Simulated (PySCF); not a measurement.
# GeSe (Germanium monoselenide) at 6 levels

Wanted: a comparison of 6 runs (HF/STO-3G, BLYP/aug-cc-pVTZ, CAM-B3LYP/aug-cc-pVTZ, PBE/aug-cc-pVTZ, TPSS/aug-cc-pVTZ, wB97X/aug-cc-pVTZ) of GeSe (Germanium monoselenide). 

The calculation is run with PySCF 2.14.0.

2 further runs of the same task are left out: 2 set aside as unsound or not needed. Runs told in other sessions of the task aren't counted.

### 1 The system as given

GeSe has 2 atoms, charge 0, and is taken as a singlet. SMILES: `[Ge-]#[Se+]`. The Ge1–Se2 distance was set to 2.455 Å, away from the relaxed value.

Bond lengths: Ge1–Se2 2.455 Å.

### 2 The energy at HF/STO-3G (run 1)

File input.py:

```python
from pyscf import gto, scf

mol = gto.M(
    atom=[
    ('Ge', (0.000000, 0.000000, -0.320171)),
    ('Se', (0.000000, 0.000000, 2.134629)),
],
    basis='sto-3g',
    verbose=4,
    charge=0,
    max_memory=1860,
)

mf = scf.RHF(mol)
mf.conv_tol = 1e-10
mf.kernel()
if not mf.converged:
    mf = mf.newton().run(mf.mo_coeff, mf.mo_occ)

e_final = mf.e_tot
print('Final energy', e_final)
```

Launch:

```sh
$ OMP_NUM_THREADS=1 python input.py
```

Output:

```text
PySCF version 2.14.0

[... 58 lines left out ...]
converged SCF energy = -4425.2452358079
Final energy -4425.245235807897
```

Wall time 0.87 s (1 thread of Arm Neoverse V1, shared host); peak memory 0.1 GiB.

### 3 The energy at BLYP/aug-cc-pVTZ (run 2)

File job.py:

```python
from pyscf import gto, dft

mol = gto.M(
    atom=[
    ('Ge', (0.000000, 0.000000, -0.320171)),
    ('Se', (0.000000, 0.000000, 2.134629)),
],
    charge=0,
    max_memory=1860,
    basis='aug-cc-pvtz',
    verbose=3,
    spin=0,
)

mf = dft.RKS(mol)
mf.xc = 'blyp'
mf.conv_tol = 1e-10
mf.grids.level = 5
mf.kernel()
if not mf.converged:
    mf = mf.newton().run(mf.mo_coeff, mf.mo_occ)

energy = mf.e_tot
print('Final energy', energy)
```

Launch:

```sh
$ OMP_NUM_THREADS=1 python job.py
```

Output:

```text
converged SCF energy = -4478.77066766684
Final energy -4478.770667666845
```

Wall time 17 s (1 thread of Arm Neoverse V1, shared host); peak memory 0.62 GiB.

Runs 3 to 5 aren't shown in full; the table further down has their settings and results.

### 4 The energy at wB97X/aug-cc-pVTZ (run 6)

File calc.py:

```python
from pyscf import gto, dft

mol = gto.Mole()
mol.atom = '''
Ge     0.000000     0.000000    -0.320171
Se     0.000000     0.000000     2.134629
'''
mol.max_memory = 1860
mol.spin = 0
mol.basis = 'aug-cc-pvtz'
mol.charge = 0
mol.verbose = 3
mol.build()

mf = dft.RKS(mol)
mf.xc = 'wb97x'
mf.grids.level = 5
mf.conv_tol = 1e-10
mf.kernel()
if not mf.converged:
    mf = mf.newton().run(mf.mo_coeff, mf.mo_occ)

etot = mf.e_tot
print('Final energy', etot)
```

Launch:

```sh
$ OMP_NUM_THREADS=1 python calc.py
```

Output:

```text
converged SCF energy = -4478.71275268167
Final energy -4478.712752681671
```

Wall time 68 s (1 thread of Arm Neoverse V1, shared host); peak memory 0.62 GiB.

### 5 The series

```
run                  level  integration grid   energy (Eh)  dipole moment (D)  HOMO energy (eV)  LUMO energy (eV)  wall time
  1              HF/STO-3G                 –  -4425.245236               4.19             -5.22              3.69     0.87 s
  2       BLYP/aug-cc-pVTZ                 5  -4478.770668               2.77             -5.89             -3.68       17 s
  3  CAM-B3LYP/aug-cc-pVTZ                 5  -4478.887550               3.51             -8.02             -2.24       68 s
  4        PBE/aug-cc-pVTZ                 5  -4477.987631               2.78             -6.07             -3.79       17 s
  5       TPSS/aug-cc-pVTZ                 5  -4478.557411               2.84             -6.12             -3.78       31 s
  6      wB97X/aug-cc-pVTZ                 5  -4478.712753               3.66             -8.91             -1.34       68 s
```

### 6 What came out

| quantity | value |
| --- | --- |
| run 6: total energy | -4478.71275 Eh |
| run 6: dipole moment | 3.66 D |
| run 6: HOMO energy | -8.91 eV |
| run 6: LUMO energy | -1.34 eV |
| run 6: HOMO–LUMO gap | 7.57 eV |

What this shows: The dipole moment (its size) runs from 2.77 D (BLYP/aug-cc-pVTZ) to 4.19 D (HF/STO-3G). The two ends differ in method and basis. The HOMO–LUMO gap runs from 2.21 eV (BLYP/aug-cc-pVTZ) to 8.91 eV (HF/STO-3G). Totals of different functionals can't be ranked against each other. In run 1 the basis is minimal, so the values are rough. All runs together took 3.4 min, the longest 68 s.
